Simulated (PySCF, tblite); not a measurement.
# C₃H₁₄GeSi₂: geometry, infrared bands and NMR shifts

What infrared bands and NMR shifts should C₃H₁₄GeSi₂ (`C[SiH2][Ge@@H]([CH3])[CH2][SiH3]`) show?

The runs use tblite 0.8.0 and PySCF 2.14.0, with density-fitted response routines of our own; the level of theory stands in each step. All values are computed, except where a source is named. Atoms count from 0, in the outputs and in this text.

### 1 Starting geometry

20 atoms, charge 0, multiplicity 1; geometry from: force field or distance geometry start.

Bonds of the start (Å): C0–Si1 1.86, Si1–Ge2 2.33, Ge2–C3 1.93, Ge2–C4 1.92, C4–Si5 1.84, C0–H6 1.11, C0–H7 1.11, C0–H8 1.12, Si1–H9 1.46, Si1–H10 1.47, Ge2–H11 1.56, C3–H12 1.11, C3–H13 1.12, C3–H14 1.12, C4–H15 1.11, C4–H16 1.10, Si5–H17 1.46, Si5–H18 1.48, Si5–H19 1.48.

### 2 Relaxing the molecule with GFN2-xTB

What the job is given:

```
{"job": {"kind": "relax", "xc": "GFN2-xTB", "basis": "xTB"}, "charge": 0, "multiplicity": 1}
C     -2.816400    -0.433100     0.480200
Si    -1.903900    -0.519900    -1.135800
Ge     0.121300     0.625900    -1.056300
C      0.274700     1.754500     0.499200
C      1.550800    -0.639600    -1.255900
Si     2.695400    -0.708500     0.188400
H     -2.470400    -1.281500     1.105500
H     -2.727800     0.547000     0.992500
H     -3.908200    -0.582200     0.264500
H     -2.716800    -0.053700    -2.249200
H     -1.572300    -1.928000    -1.404400
H      0.116800     1.572100    -2.292500
H      0.677800     2.746600     0.215000
H      1.047400     1.294100     1.164900
H     -0.684100     1.877300     1.064000
H      1.115400    -1.649300    -1.406100
H      2.142800    -0.368500    -2.148200
H      2.944200     0.644100     0.668000
H      2.168600    -1.504200     1.313900
H      3.939600    -1.382500    -0.239700
```

Launch:

```bash
$ OMP_NUM_THREADS=1 python probes_run.py task.json out
```

One launch serves the whole session: the jobs run in the order shown.

The program printed:

```text
step      E/eV     max force
  0    -514.46056    1.851
  1    -514.64643    0.863
  2    -514.70146    0.393
  3    -514.73063    0.375
  4    -514.76609    0.432
  5    -514.78482    0.407
  6    -514.80042    0.300
  7    -514.81276    0.290
  8    -514.82301    0.220
  9    -514.83233    0.267
 10    -514.84052    0.181
 11    -514.84627    0.180
 12    -514.85037    0.144
 13    -514.85377    0.186
 14    -514.85705    0.163
 15    -514.86022    0.123
 16    -514.86321    0.132
 17    -514.86639    0.156
 18    -514.86998    0.152
 19    -514.87326    0.132
 20    -514.87573    0.096
 21    -514.87793    0.112
 22    -514.88029    0.128
 23    -514.88268    0.123
 24    -514.88489    0.117
 25    -514.88696    0.093
 26    -514.88935    0.127
 27    -514.89250    0.140
 28    -514.89622    0.144
 29    -514.89992    0.128
 30    -514.90337    0.135
 31    -514.90652    0.128
 32    -514.90903    0.104
 33    -514.91094    0.104
 34    -514.91251    0.104
 35    -514.91407    0.118
 36    -514.91562    0.102
 37    -514.91691    0.082
 38    -514.91802    0.096
 39    -514.91921    0.096
 40    -514.92055    0.089
 41    -514.92178    0.093
 42    -514.92263    0.083
 43    -514.92354    0.088
 44    -514.92459    0.079
 45    -514.92649    0.097
 46    -514.92849    0.123
 47    -514.93110    0.098
 48    -514.93309    0.100
 49    -514.93489    0.103
 50    -514.93716    0.105
 51    -514.93994    0.120
 52    -514.94184    0.128
 53    -514.94473    0.126
 54    -514.94716    0.144
 55    -514.94922    0.102
 56    -514.95160    0.102
 57    -514.95351    0.100
 58    -514.95473    0.072
 59    -514.95576    0.072
 60    -514.95672    0.083
 61    -514.95787    0.071
 62    -514.95884    0.066
 63    -514.95956    0.063
 64    -514.96020    0.062
 65    -514.96098    0.056
 66    -514.96150    0.044
 67    -514.96184    0.038
 68    -514.96214    0.048
 69    -514.96253    0.042
 70    -514.96303    0.079
 71    -514.96360    0.053
 72    -514.96415    0.046
 73    -514.96448    0.048
 74    -514.96493    0.055
 75    -514.96561    0.071
 76    -514.96652    0.080
 77    -514.96737    0.070
 78    -514.96798    0.051
 79    -514.96837    0.048
 80    -514.96868    0.051
 81    -514.96898    0.042
 82    -514.96921    0.038
 83    -514.96937    0.034
 84    -514.96955    0.051
 85    -514.96984    0.057
 86    -514.97033    0.054
 87    -514.97073    0.056
 88    -514.97101    0.039
 89    -514.97124    0.044
 90    -514.97155    0.049
 91    -514.97198    0.055
 92    -514.97250    0.059
 93    -514.97300    0.050
 94    -514.97341    0.039
 95    -514.97377    0.042
 96    -514.97408    0.042
 97    -514.97441    0.037
 98    -514.97484    0.048
 99    -514.97541    0.058
100    -514.97610    0.051
101    -514.97675    0.052
102    -514.97721    0.043
103    -514.97761    0.047
104    -514.97799    0.043
105    -514.97847    0.041
106    -514.97890    0.044
107    -514.97927    0.048
108    -514.97988    0.049
109    -514.98081    0.063
110    -514.98202    0.070
111    -514.98321    0.078
112    -514.98421    0.069
113    -514.98503    0.056
114    -514.98584    0.065
115    -514.98644    0.115
116    -514.98731    0.098
117    -514.98885    0.068
118    -514.99034    0.089
119    -514.99474    0.145
120    -514.99711    0.123
121    -515.00056    0.124
122    -514.99275    0.282
123    -515.00311    0.102
124    -515.00422    0.101
125    -515.00750    0.119
126    -515.00921    0.104
127    -515.01201    0.086
128    -515.01320    0.080
129    -515.01611    0.105
130    -515.01830    0.116
131    -515.02040    0.094
132    -515.02172    0.066
133    -515.02235    0.052
134    -515.02267    0.055
135    -515.02304    0.041
136    -515.02367    0.048
137    -515.02421    0.047
138    -515.02487    0.065
139    -515.02534    0.053
140    -515.02565    0.038
141    -515.02590    0.034
142    -515.02604    0.028
143    -515.02612    0.021
144    -515.02618    0.017
145    -515.02624    0.013
146    -515.02629    0.014
147    -515.02634    0.016
148    -515.02640    0.014
149    -515.02645    0.012
150    -515.02650    0.012
151    -515.02652    0.010
```

Relaxation path: (not every step is listed)

```
step  energy from step 0 (eV)  largest force (eV/Å)
   0                   0.0000                1.8510
   1                  -0.1859                0.8628
   2                  -0.2409                0.3926
   3                  -0.2701                0.3753
   4                  -0.3055                0.4318
   5                  -0.3243                0.4073
   6                  -0.3399                0.3001
   7                  -0.3522                0.2904
   8                  -0.3624                0.2198
  21                  -0.4174                0.1119
  34                  -0.4520                0.1043
  47                  -0.4705                0.0978
  60                  -0.4962                0.0834
  73                  -0.5039                0.0479
  86                  -0.5098                0.0538
  99                  -0.5149                0.0585
 112                  -0.5236                0.0694
 125                  -0.5469                0.1185
 138                  -0.5643                0.0652
 146                  -0.5657                0.0142
 147                  -0.5658                0.0161
 148                  -0.5658                0.0141
 149                  -0.5659                0.0124
 150                  -0.5659                0.0116
 151                  -0.5660                0.0097
```

Close pairs (by a distance rule), those that changed most:

| bond | before (Å) | after (Å) | change (Å) |
| --- | --- | --- | --- |
| Ge2–C4 | 1.920 | 1.991 | +0.071 |
| Ge2–C3 | 1.928 | 1.983 | +0.055 |
| C4–Si5 | 1.844 | 1.893 | +0.048 |
| C0–Si1 | 1.858 | 1.899 | +0.041 |
| C0–H8 | 1.123 | 1.085 | -0.038 |
| C3–H14 | 1.120 | 1.087 | -0.032 |
| C3–H13 | 1.119 | 1.087 | -0.032 |
| Si1–Ge2 | 2.328 | 2.356 | +0.028 |

The end geometry stands in the next job.

### 3 Infrared spectrum with GFN2-xTB

What the job is given:

```
{"job": {"kind": "ir", "xc": "GFN2-xTB", "basis": "xTB"}, "charge": 0, "multiplicity": 1}
C     -2.593186    -0.484917     0.712431
Si    -1.765045    -0.749124    -0.975675
Ge     0.054489     0.729639    -1.205106
C      0.214966     2.032498     0.281225
C      1.806079    -0.199624    -1.385488
Si     2.311456    -1.169742     0.158912
H     -1.894836    -0.678500     1.522519
H     -2.946245     0.537472     0.818747
H     -3.445357    -1.143571     0.846362
H     -2.766765    -0.545075    -2.029825
H     -1.320732    -2.146469    -1.067992
H     -0.062625     1.591636    -2.469767
H      1.086551     2.669151     0.153594
H      0.315007     1.515010     1.232291
H     -0.661052     2.673655     0.338968
H      1.752329    -0.878628    -2.236735
H      2.575049     0.536110    -1.621316
H      2.632035    -0.247343     1.252773
H      1.210537    -2.044668     0.579736
H      3.492199    -1.986832    -0.137779
```

The program printed:

```text
mode    cm-1     km/mol
  1     -14.0      0.13
  2      52.7      0.04
  3      76.9      0.38
  4      93.1      0.86
  5     111.2      0.44
  6     128.6      0.18
  7     139.9      0.24
  8     151.6      0.18
  9     163.0      4.48
 10     184.5      4.64
 11     345.4      3.71
 12     403.4     26.62
 13     470.4      3.23
 14     493.6     22.06
 15     552.1      5.94
 16     566.4     35.62
 17     582.4      6.64
 18     601.7     91.67
 19     644.2    413.91
 20     665.1     97.65
 21     681.8    133.52
 22     744.0     71.79
 23     766.8    113.47
 24     772.9     63.90
 25     788.7     78.34
 26     791.5    303.93
 27     794.4    237.78
 28     805.0    314.80
 29     813.6     65.90
 30     820.3    255.73
 31     836.5     91.36
 32     994.7      2.79
 33    1093.1     49.20
 34    1329.5      2.86
 35    1364.4      8.40
 36    1441.3      1.06
 37    1472.7      0.39
 38    1474.4      0.06
 39    1483.4      0.17
 40    1487.6      0.94
 41    1767.9    634.69
 42    2196.0    382.59
 43    2207.1    258.71
 44    2218.9    343.56
 45    2231.4    376.51
 46    2236.5    273.91
 47    2958.5     47.94
 48    2967.8     25.12
 49    3008.7     40.42
 50    3011.1     43.45
 51    3015.0     10.49
 52    3026.2     34.12
 53    3028.9     14.21
 54    3045.1     21.97
```

The strongest bands and the atoms that carry them (share of the mass-weighted mode):

```csv
cm⁻¹,km/mol,atoms
644,413.9,"H9 30 %, H10 28 %, H11 10 %"
792,303.9,"H19 25 %, H10 23 %, H9 19 %, H18 11 %"
805,314.8,"Si5 16 %, H19 13 %, H17 12 %"
1768,634.7,H11 99 %
2196,382.6,"H10 75 %, H18 11 %"
2219,343.6,H18 85 %
2231,376.5,H17 86 %
2236,273.9,H19 87 %
```

### 4 Shielding tensors: PBE0/pcSseg-1

Settings changed since step 3:

```diff
@@ -1,2 +1,2 @@
-{"job": {"kind": "ir", "xc": "GFN2-xTB", "basis": "xTB"}, "charge": 0, "multiplicity": 1}
+{"job": {"kind": "nmr", "xc": "PBE0", "basis": "pcSseg-1"}, "charge": 0, "multiplicity": 1}
 C     -2.593186    -0.484917     0.712431
```

With the program's defaults for keys left out, this is: GIAO PBE0/pcSseg-1 NMR shielding, non-relativistic, gas phase.

The program printed:

```text
coarse grid: 70392 points
cycle   1  E = -2777.7286825805  dE = -7.002e-01  |g| = 9.661e-01  |ddm| = 3.936e+00
cycle   2  E = -2777.6745281516  dE =  5.415e-02  |g| = 1.032e+00  |ddm| = 1.132e+00
cycle   3  E = -2777.8264979389  dE = -1.520e-01  |g| = 9.692e-02  |ddm| = 7.476e-01
cycle   4  E = -2777.8285828581  dE = -2.085e-03  |g| = 2.949e-02  |ddm| = 1.169e-01
cycle   5  E = -2777.8288042032  dE = -2.213e-04  |g| = 6.602e-03  |ddm| = 3.245e-02
cycle   6  E = -2777.8288145505  dE = -1.035e-05  |g| = 1.615e-03  |ddm| = 8.234e-03
cycle   7  E = -2777.8288153240  dE = -7.734e-07  |g| = 3.985e-04  |ddm| = 2.218e-03
final grid: 145728 points
cycle   8  E = -2777.8288534779  dE = -2.436e-07  |g| = 4.833e-04  |ddm| = 3.235e-03
cycle   9  E = -2777.8288534405  dE =  3.739e-08  |g| = 6.296e-04  |ddm| = 1.000e-03
cycle  10  E = -2777.8288535343  dE = -9.373e-08  |g| = 3.598e-05  |ddm| = 5.479e-04
cycle  11  E = -2777.8288535346  dE = -3.170e-10  |g| = 1.689e-05  |ddm| = 6.007e-05
converged SCF energy = -2777.8288535346

GIAO shielding tensors (ppm)
atom      isotropic    diamagn.    paramagn.     s11        s22        s33       span
  0 C      196.050     253.178     -57.128    188.204    199.535    200.412     12.209
  1 Si     422.143     881.109    -458.966    395.422    411.801    459.206     63.784
  2 Ge    1489.688    2759.319   -1269.631   1404.067   1499.128   1565.868    161.801
  3 C      192.075     252.863     -60.789    185.876    193.951    196.397     10.521
  4 C      195.770     255.711     -59.942    181.765    200.802    204.742     22.977
  5 Si     425.356     880.402    -455.046    398.785    407.934    469.349     70.565
  6 H       31.545      33.114      -1.569     26.433     30.567     37.635     11.202
  7 H       31.624      31.161       0.463     26.443     30.194     38.236     11.793
  8 H       31.298      28.101       3.198     25.896     27.602     40.396     14.500
  9 H       27.706      29.153      -1.447     23.567     25.634     33.917     10.349
 10 H       27.701      29.670      -1.969     23.846     26.596     32.662      8.815
 11 H       27.220      30.937      -3.717     20.827     21.745     39.090     18.263
 12 H       31.412      31.153       0.259     25.984     28.403     39.849     13.865
 13 H       31.362      33.943      -2.581     26.848     29.124     38.114     11.266
 14 H       31.508      31.506       0.002     25.969     28.383     40.173     14.203
 15 H       31.841      31.507       0.335     25.901     28.856     40.767     14.866
 16 H       31.666      31.154       0.512     25.838     28.794     40.366     14.528
 17 H       27.837      30.451      -2.614     23.832     26.964     32.714      8.882
 18 H       27.833      30.797      -2.965     23.380     28.090     32.029      8.649
 19 H       27.568      28.944      -1.376     23.666     24.749     34.290     10.624
```

Wall time 34 s (1 thread of Arm Neoverse V2, shared host); peak memory 1.1 GiB.

Shifts follow as δ = σ(reference) − σ, with reference shieldings (ppm) from runs at the same level and on the same kind of geometry: 1H TMS 31.72, 13C TMS 186.9, 29Si TMS 349.2, 73Ge GeMe4 1331. The references are single molecules in the gas phase. Atoms listed in one row are averaged.

```
        atoms                                 environment  σ (ppm)  δ (ppm)
           C3                  methyl carbon bonded to Ge    192.1     -5.1
           C4                 sp3 CH2 bonded to Ge and Si    195.8     -8.8
           C0                  methyl carbon bonded to Si    196.1     -9.1
          H11   hydrogen on a germanium bonded to 2 C, Si    27.22     4.50
          H10       hydrogen on a silicon bonded to C, Ge    27.70     4.02
           H9       hydrogen on a silicon bonded to C, Ge    27.71     4.01
H17, H18, H19           hydrogen on a silicon bonded to C    27.75     3.97
H12, H13, H14    hydrogen on a methyl carbon bonded to Ge    31.43     0.29
   H6, H7, H8    hydrogen on a methyl carbon bonded to Si    31.49     0.23
          H16  hydrogen on an sp3 CH2 bonded to Ge and Si    31.67     0.05
          H15  hydrogen on an sp3 CH2 bonded to Ge and Si    31.84    -0.12
          Si1                silicon bonded to C, Ge, 2 H    422.1    -73.0
          Si5                    silicon bonded to C, 3 H    425.4    -76.2
          Ge2              germanium bonded to 2 C, Si, H     1490     -159
```

The run also stored atomic charges by several schemes (e):

```
atoms  Mulliken    IAO  Hirshfeld  ESP fit
   C0     -0.62  -0.70      -0.21    -0.44
  Si1      0.52   0.47       0.25     0.39
  Ge2      0.07   0.50       0.28     0.36
   C3     -0.53  -0.66      -0.21    -0.42
   C4     -0.77  -0.77      -0.24    -0.44
  Si5      0.50   0.60       0.30     0.44
```

Mayer bond orders: C0–Si1 0.96, Si1–Ge2 0.89, Ge2–C3 1.00, Ge2–C4 0.95, C4–Si5 0.91.

### 5 Summary of results

```
                                                              quantity                                                value
                             strongest single infrared mode (GFN2-xTB)                                1768 cm⁻¹, 635 km/mol
                                          zero-point energy (GFN2-xTB)                                        91.6 kcal/mol
                                13C shifts against TMS (PBE0/pcSseg-1)                                 -5.1, -8.8, -9.1 ppm
1H shifts against TMS (PBE0/pcSseg-1, means over atoms taken as alike)  4.50, 4.02, 4.01, 3.97, 0.29, 0.23, 0.05, -0.12 ppm
                               29Si shifts against TMS (PBE0/pcSseg-1)                                     -73.0, -76.2 ppm
                             73Ge shifts against GeMe4 (PBE0/pcSseg-1)                                             -159 ppm
```

What this shows: The optimisation took 151 steps and gained 0.566 eV; among the close pairs (by a distance rule), Ge2–C4 changed most, from 1.920 to 1.991 Å. The lowest mode is slightly imaginary (14i cm⁻¹), a soft motion within the noise of the Hessian, so the minimum is not strictly shown. The strongest single mode, at 1768 cm⁻¹, moves mainly H11. GFN2-xTB is a fitted tight-binding method: band positions and strengths are rough. Its intensities can rank the bands wrongly. At PBE0/pcSseg-1: Shielding is most anisotropic at Ge2 (span 162 ppm, paramagnetic term -1270 ppm). Spin-orbit coupling is left out, which matters for shieldings and couplings at and beside the heavy atoms.
